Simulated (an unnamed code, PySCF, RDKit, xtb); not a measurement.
# CPNSe: from the formula to a structure, part 2 of 2

Only the formula CPNSe is given. Aim: find the structure of lowest free energy at 298.15 K, then its properties.

xtb, the unnamed code and PySCF; isolated molecules. The steps go on from the part before.

## 13. Frequencies after a tight-binding relaxation (GFN2-xTB)

The input, start.xyz:

```xyz
4
c822a
C     -2.948491    -0.845220    -1.388794
N     -2.881175    -0.047407    -2.232929
P     -3.003239    -2.183626    -0.189908
Se    -3.652131    -1.260520     1.547277
```

Launch:

```bash
$ xtb start.xyz --gfn 2 --ohess tight
```

The program printed, shortened:

```text
* xtb version 6.7.1
[...]
          :  # basis functions                  28          :
[...]
          :  # electrons                        20          :
[...]
          :  Hamiltonian                  GFN2-xTB          :
[...]
          :  net charge                          0          :
          :  unpaired electrons                  0          :
[...]
   *** convergence criteria satisfied after 13 iterations ***
[...]
   *** GEOMETRY OPTIMIZATION CONVERGED AFTER 9 ITERATIONS ***
[...]
   *** convergence criteria satisfied after 3 iterations ***
[...]
         ::                     SUMMARY                     ::
         :::::::::::::::::::::::::::::::::::::::::::::::::::::
         :: total energy             -10.713677000186 Eh    ::
         :: gradient norm              0.000229911291 Eh/a0 ::
         :: HOMO-LUMO gap              0.725673319888 eV    ::
         ::.................................................::
         :: SCC energy               -10.843000776686 Eh    ::
         :: -> isotropic ES            0.009502409752 Eh    ::
         :: -> anisotropic ES          0.000674974829 Eh    ::
         :: -> anisotropic XC          0.018830935852 Eh    ::
         :: -> dispersion             -0.003361769696 Eh    ::
         :: repulsion energy           0.129323776500 Eh    ::
         :: add. restraining           0.000000000000 Eh    ::
         :: total charge               0.000000000000 e     ::
         :::::::::::::::::::::::::::::::::::::::::::::::::::::
[...]
        10        2.0000           -0.3914921             -10.6530 (HOMO)
        11        0.0000           -0.3648241              -9.9274 (LUMO)
[...]
     #   Z          covCN         q      C6AA      α(0)
     1   6 C        1.851     0.089    28.920     8.687
     2   7 N        0.921    -0.182    24.878     7.208
     3  15 P        1.866     0.197   169.966    24.629
     4  34 Se       0.941    -0.105   230.100    26.584
[...]
molecular dipole:
                 x           y           z       tot (Debye)
 q only:        0.106      -0.718       0.136
   full:        0.028      -0.769       0.467       2.287
molecular quadrupole (traceless):
[...]
          | TOTAL ENERGY              -10.713677000182 Eh   |
          | TOTAL ENTHALPY            -10.698463812590 Eh   |
          | TOTAL FREE ENERGY         -10.733680145174 Eh   |
          | GRADIENT NORM               0.000230296900 Eh/α |
[...]
```

## 14. Electronic excitations (TD-CAM-B3LYP/def2-SVPD)

An in-house driver calls PySCF's response routines at TD-CAM-B3LYP/def2-SVPD; it has no typed input.

The program printed:

```text
coarse grid: 24048 points
cycle   1  E = -2835.2726105591  dE = -4.410e-01  |g| = 5.032e-01  |ddm| = 2.845e+00
cycle   2  E = -2835.1067283544  dE =  1.659e-01  |g| = 9.742e-01  |ddm| = 1.565e+00
cycle   3  E = -2835.3502773038  dE = -2.435e-01  |g| = 7.583e-02  |ddm| = 9.636e-01
cycle   4  E = -2835.3511956652  dE = -9.184e-04  |g| = 3.403e-02  |ddm| = 1.140e-01
cycle   5  E = -2835.3514157566  dE = -2.201e-04  |g| = 2.074e-02  |ddm| = 5.972e-02
cycle   6  E = -2835.3515276285  dE = -1.119e-04  |g| = 1.794e-03  |ddm| = 2.549e-02
cycle   7  E = -2835.3515310084  dE = -3.380e-06  |g| = 8.311e-04  |ddm| = 7.041e-03
final grid: 47200 points
cycle   8  E = -2835.3515043724  dE = -2.984e-07  |g| = 7.413e-04  |ddm| = 3.009e-03
cycle   9  E = -2835.3515042548  dE =  1.177e-07  |g| = 1.122e-03  |ddm| = 2.342e-03
cycle  10  E = -2835.3515046399  dE = -3.851e-07  |g| = 1.410e-04  |ddm| = 1.446e-03
cycle  11  E = -2835.3515046490  dE = -9.099e-09  |g| = 9.708e-05  |ddm| = 2.804e-04
cycle  12  E = -2835.3515046541  dE = -5.026e-09  |g| = 6.928e-05  |ddm| = 2.585e-04
cycle  13  E = -2835.3515046556  dE = -1.591e-09  |g| = 4.750e-06  |ddm| = 1.441e-04
cycle  14  E = -2835.3515046557  dE = -1.137e-11  |g| = 1.992e-06  |ddm| = 9.798e-06
converged SCF energy = -2835.3515046557

Static polarisability (au): isotropic 68.544, principal 45.985 61.059 98.587

Singlet excitations
state   eV       nm        f      main configurations
  1   1.3929    890.1   0.00037   H->L 0.99
  2   3.3614    368.8   0.00043   H-2->L 0.98
  3   4.1008    302.3   0.11452   H-1->L 0.91
  4   5.1476    240.9   0.01565   H->L+1 0.96
  5   5.4098    229.2   0.00131   H-5->L 0.60, H-3->L 0.33
  6   5.7737    214.7   0.00803   H-3->L 0.58, H-5->L 0.32
  7   5.9243    209.3   0.02245   H-4->L 0.89
  8   6.2684    197.8   0.00790   H->L+2 0.92

Triplet excitations (Tamm-Dancoff, eV): 0.8514 1.9138 2.6883
```

The roots found:

```csv
excited state,energy (eV),strength
1,1.393,0.0004
2,3.361,0.0004
3,4.101,0.1145
4,5.148,0.0157
5,5.410,0.0013
6,5.774,0.0080
7,5.924,0.0225
8,6.268,0.0079
```

## 15. NMR shieldings (GIAO PBE0/pcSseg-1)

An in-house driver calls PySCF's response routines at GIAO PBE0/pcSseg-1; it has no typed input.

The program printed:

```text
coarse grid: 24048 points
cycle   1  E = -2834.8748271240  dE = -5.232e-01  |g| = 7.549e-01  |ddm| = 2.506e+00
cycle   2  E = -2834.6524506099  dE =  2.224e-01  |g| = 1.062e+00  |ddm| = 1.158e+00
cycle   3  E = -2834.8788843264  dE = -2.264e-01  |g| = 4.975e-01  |ddm| = 1.104e+00
cycle   4  E = -2834.9328384088  dE = -5.395e-02  |g| = 5.498e-02  |ddm| = 3.343e-01
cycle   5  E = -2834.9331595406  dE = -3.211e-04  |g| = 1.424e-02  |ddm| = 5.672e-02
cycle   6  E = -2834.9332132758  dE = -5.374e-05  |g| = 5.632e-03  |ddm| = 2.011e-02
cycle   7  E = -2834.9332170253  dE = -3.749e-06  |g| = 3.060e-03  |ddm| = 7.762e-03
final grid: 47200 points
cycle   8  E = -2834.9332061605  dE =  1.532e-05  |g| = 7.365e-03  |ddm| = 1.343e-02
cycle   9  E = -2834.9331172667  dE =  8.889e-05  |g| = 1.786e-02  |ddm| = 3.131e-02
cycle  10  E = -2834.9332248000  dE = -1.075e-04  |g| = 5.443e-04  |ddm| = 2.194e-02
cycle  11  E = -2834.9332248691  dE = -6.903e-08  |g| = 1.875e-04  |ddm| = 4.700e-04
cycle  12  E = -2834.9332248779  dE = -8.828e-09  |g| = 2.065e-05  |ddm| = 1.490e-04
cycle  13  E = -2834.9332248780  dE = -1.210e-10  |g| = 2.491e-06  |ddm| = 2.400e-05
converged SCF energy = -2834.9332248780

GIAO shielding tensors (ppm)
atom      isotropic    diamagn.    paramagn.     s11        s22        s33       span
  0 C       51.952     266.140    -214.189    -69.242    -65.637    290.733    359.975
  1 N      -96.015     335.826    -431.841   -242.342   -156.678    110.974    353.316
  2 P     -528.566     962.250   -1490.816  -1993.794     99.361    308.734   2302.527
  3 Se   -3260.532    3000.268   -6260.800  -9718.710  -2521.871   2458.984  12177.694
```

Isotropic shieldings, averaged over atoms that the bond graph makes equivalent (absolute, not shifts; non-relativistic, which misses 10 ppm and more beside bromine and heavier atoms):

```csv
atoms,shielding (ppm)
C1,52.0
N2,-96.0
P3,-528.6
Se4,-3260.5
```

## 16. The cation at the same geometry (PBE0/def2-TZVPD)

The input, input.yaml:

```yaml
basis:
  gaussian:
    orbitals: def2-TZVPD
crystal:
  periodic: [false, false, false]
  atoms:
    - {symbol: C, position_ang: [-2.948491, -0.845220, -1.388794]}
    - {symbol: "N", position_ang: [-2.881175, -0.047407, -2.232929]}
    - {symbol: P, position_ang: [-3.003239, -2.183626, -0.189908]}
    - {symbol: Se, position_ang: [-3.652131, -1.260520, 1.547277]}
total_charge: 1
magnetization:
  spin_polarized: true
  initial_magnetization: 1
hamiltonian:
  xc: pbe0
```

Launch:

```bash
$ dft run input.yaml --threads 1 --pin off --max-ram 2610MiB --events-out events.jsonl --progress --plain --runs-dir runs
```

The program printed:

```text
Warning: RAYON_NUM_THREADS=1 ignored (pool sized by the plan → 1); use --threads N
[... 2 set-up lines as earlier in the session ...]
  parameter a = 0.25
  parameter kappa = 0.804
  parameter beta = 0.06672455060314922
  exchange = (1 - a)*pbe_x(kappa = kappa, mu = beta*pi^2/3) + a*exact_x
  correlation = pbe_c(beta = beta)
1098 factors; their error is unknown
mean field evaluation 1: about -77124.5984 eV, gradient 5.6e1 eV
mean field evaluation 2: about -76871.6495 eV, gradient 1.4e2 eV
mean field evaluation 4: about -77138.4108 eV, gradient 2.2e1 eV
mean field evaluation 8: about -77141.4835 eV, gradient 3.5e-1 eV
mean field evaluation 16: about -77141.8106 eV, gradient 1.1e-2 eV
mean field evaluation 32: about -77140.5336 eV, gradient 5.4e0 eV
mean field -77141.81056237 eV, -2834.9092495699 hartree, gradient 3.5e-5 eV, S^2 0.774376; 3 other end points of the search recorded, 0 dependent functions left out
reference -77141.81058786 eV, -2834.9092505065 hartree; 31, 30 occupied and 143, 144 virtual orbitals, 1098 factors
Total energy: -77141.81058786 eV, -2834.9092505065 hartree
```

Wall time 43 s (1 thread of Intel Xeon at 2.50GHz (Skylake/Cascade Lake), shared host); peak memory 0.51 GiB.

Difference from the parent: 9.58 eV.

## 17. The anion at the same geometry (PBE0/def2-TZVPD)

input.yaml: that of step 16 with these lines changed.

```diff
@@ -1,4 +1 @@
-basis:
-  gaussian:
-    orbitals: def2-TZVPD
 crystal:
@@ -10,3 +7,6 @@
     - {symbol: Se, position_ang: [-3.652131, -1.260520, 1.547277]}
-total_charge: 1
+basis:
+  gaussian:
+    orbitals: def2-TZVPD
+total_charge: -1
 magnetization:
@@ -16 +16,3 @@
   xc: pbe0
+scf:
+  lower_state_search: "off"
```

Launch:

```bash
$ dft run input.yaml --threads 1 --pin off --max-ram 2610MiB --events-out events.jsonl --progress --plain --runs-dir runs
```

The program printed, shortened:

```text
Warning: RAYON_NUM_THREADS=1 ignored (pool sized by the plan → 1); use --threads N
[... 2 set-up lines as earlier in the session ...]
[...]
1098 factors; their error is unknown
[...]
mean field -77154.03180601 eV, -2835.3583719900 hartree, gradient 8.6e-6 eV, S^2 0.758286; 0 other end points of the search recorded, 0 dependent functions left out
reference -77154.03184291 eV, -2835.3583733457 hartree; 32, 31 occupied and 142, 143 virtual orbitals, 1098 factors
Total energy: -77154.03184291 eV, -2835.3583733457 hartree
Checks for a lower state left out: stability, starts, cluster_reference, orbital_swaps, neighbouring_geometries, increment
```

Run time: 21 s. Hardware: 1 thread of Intel Xeon at 2.50GHz (Skylake/Cascade Lake), shared host.

Parent less the species with the added electron: 2.64 eV.

## 18. The triplet at the same geometry (PBE0/def2-TZVPD)

input.yaml: that of step 17 with these lines changed.

```diff
@@ -10,9 +10,6 @@
     orbitals: def2-TZVPD
-total_charge: -1
 magnetization:
   spin_polarized: true
-  initial_magnetization: 1
+  initial_magnetization: 2
 hamiltonian:
-  xc: pbe0
-scf:
-  lower_state_search: "off"
+  xc: {name: PBE0}
```

Launch:

```bash
$ dft run input.yaml --threads 1 --pin off --max-ram 2610MiB --events-out events.jsonl --progress --plain --runs-dir runs
```

The program printed, shortened:

```text
Warning: RAYON_NUM_THREADS=1 ignored (pool sized by the plan → 1); use --threads N
[... 7 set-up lines as earlier in the session ...]
1098 factors; their error is unknown
mean field evaluation 1: about -77141.8047 eV, gradient 4.0e1 eV
mean field evaluation 2: about -77017.0146 eV, gradient 1.3e2 eV
mean field evaluation 4: about -77149.6147 eV, gradient 1.2e1 eV
mean field evaluation 8: about -77150.2077 eV, gradient 2.7e-1 eV
mean field evaluation 16: about -77150.5331 eV, gradient 1.8e-3 eV
mean field -77150.53309639 eV, -2835.2297967829 hartree, gradient 3.2e-5 eV, S^2 2.013431; 1 other end points of the search recorded, 0 dependent functions left out
reference -77150.53312719 eV, -2835.2297979148 hartree; 32, 30 occupied and 142, 144 virtual orbitals, 1098 factors
Total energy: -77150.53312719 eV, -2835.2297979148 hartree
```

Run time: 36 s. Hardware: 1 thread of Intel Xeon at 2.50GHz (Skylake/Cascade Lake), shared host; peak memory 0.52 GiB.

It lies 0.86 eV above the singlet.

## 19. Stability of the closed-shell solution (PBE0/def2-SVP)

The input, calc.py:

```python
from pyscf import gto, dft

molecule = gto.Mole()
molecule.atom = '''
C   -2.948491  -0.845220  -1.388794
N   -2.881175  -0.047407  -2.232929
P   -3.003239  -2.183626  -0.189908
Se  -3.652131  -1.260520   1.547277
'''
molecule.charge = 0
molecule.spin = 0
molecule.basis = 'def2-svp'
molecule.max_memory = 1860
molecule.verbose = 3
molecule.build()

myscf = dft.RKS(molecule, xc='pbe0')
myscf = myscf.density_fit(auxbasis='def2-universal-jkfit')
myscf.grids.level = 3
myscf.max_cycle = 100
myscf.kernel()
if not myscf.converged:
    myscf = myscf.newton().run(myscf.mo_coeff, myscf.mo_occ)

etot = myscf.e_tot
print('E(%s) = %.9f' % ('PBE0', etot))
mo_i, mo_e, stable_i, stable_e = myscf.stability(internal=True, external=True, return_status=True)
print('stable: internal', stable_i, 'external', stable_e)
```

Launch:

```bash
$ OMP_NUM_THREADS=1 python calc.py
```

The program printed:

```text
converged SCF energy = -2834.73968983484
E(PBE0) = -2834.739689835
<class 'pyscf.df.df_jk.DFRKS'> wavefunction is stable in the internal stability analysis
<class 'pyscf.df.df_jk.DFRKS'> wavefunction is stable in the real -> complex stability analysis
<class 'pyscf.df.df_jk.DFRKS'> wavefunction is stable in the RHF/RKS -> UHF/UKS stability analysis
stable: internal True external True
```

## 20. Summary of results

What follows sums up all 2 parts.

| quantity | value |
| --- | --- |
| lowest structure found | N#CP=[Se], singlet, Cs |
| next finalist | [C-]#[N+]P=[Se], singlet, 8.8 kcal/mol higher in G |
| share at equilibrium, among the finalists | 100.0 % |
| funnel | 25 starts, 16 minima at GFN2-xTB, 8 screening runs, 4 relaxed, 3 ranked |
| harmonic wavenumbers, lowest and highest (PBE0-D3(BJ)/def2-SVP) | 129 and 2301 cm⁻¹ |
| rotational constants, same geometry | 0.3765, 0.06273, 0.05377 cm⁻¹ |
| dipole moment (PBE0/def2-TZVPD) | 2.53 D |
| HOMO energy (PBE0/def2-TZVPD) | -7.54 eV |
| LUMO energy (PBE0/def2-TZVPD) | -4.58 eV |
| HOMO–LUMO gap (PBE0/def2-TZVPD) | 2.96 eV |
| lowest excitation (TD-CAM-B3LYP/def2-SVPD) | 1.39 eV (f = 0.000) |
| strongest of the states computed, same level | 4.10 eV (f = 0.115) |
| lowest triplet excitation, same level, Tamm-Dancoff | 0.85 eV |
| vertical ionisation energy | 9.58 eV |
| vertical electron affinity | 2.64 eV |
| vertical triplet less singlet | +0.86 eV |

The lowest structure found is `N#CP=[Se]`. Among the finalists first place is clear (8.8 kcal/mol); structures outside the list aren't covered. r2SCAN-D4/def2-SVP, PBE0-D3(BJ)/def2-SVP, HF/def2-TZVPP and MP2/def2-TZVPP already put its bonding pattern lowest among the structures in one piece. Lowest found is not proven lowest: the search is finite, and each finalist counts with one conformer. The lowest isomer need not be the one that is made and kept in a bottle, which depends on barriers.
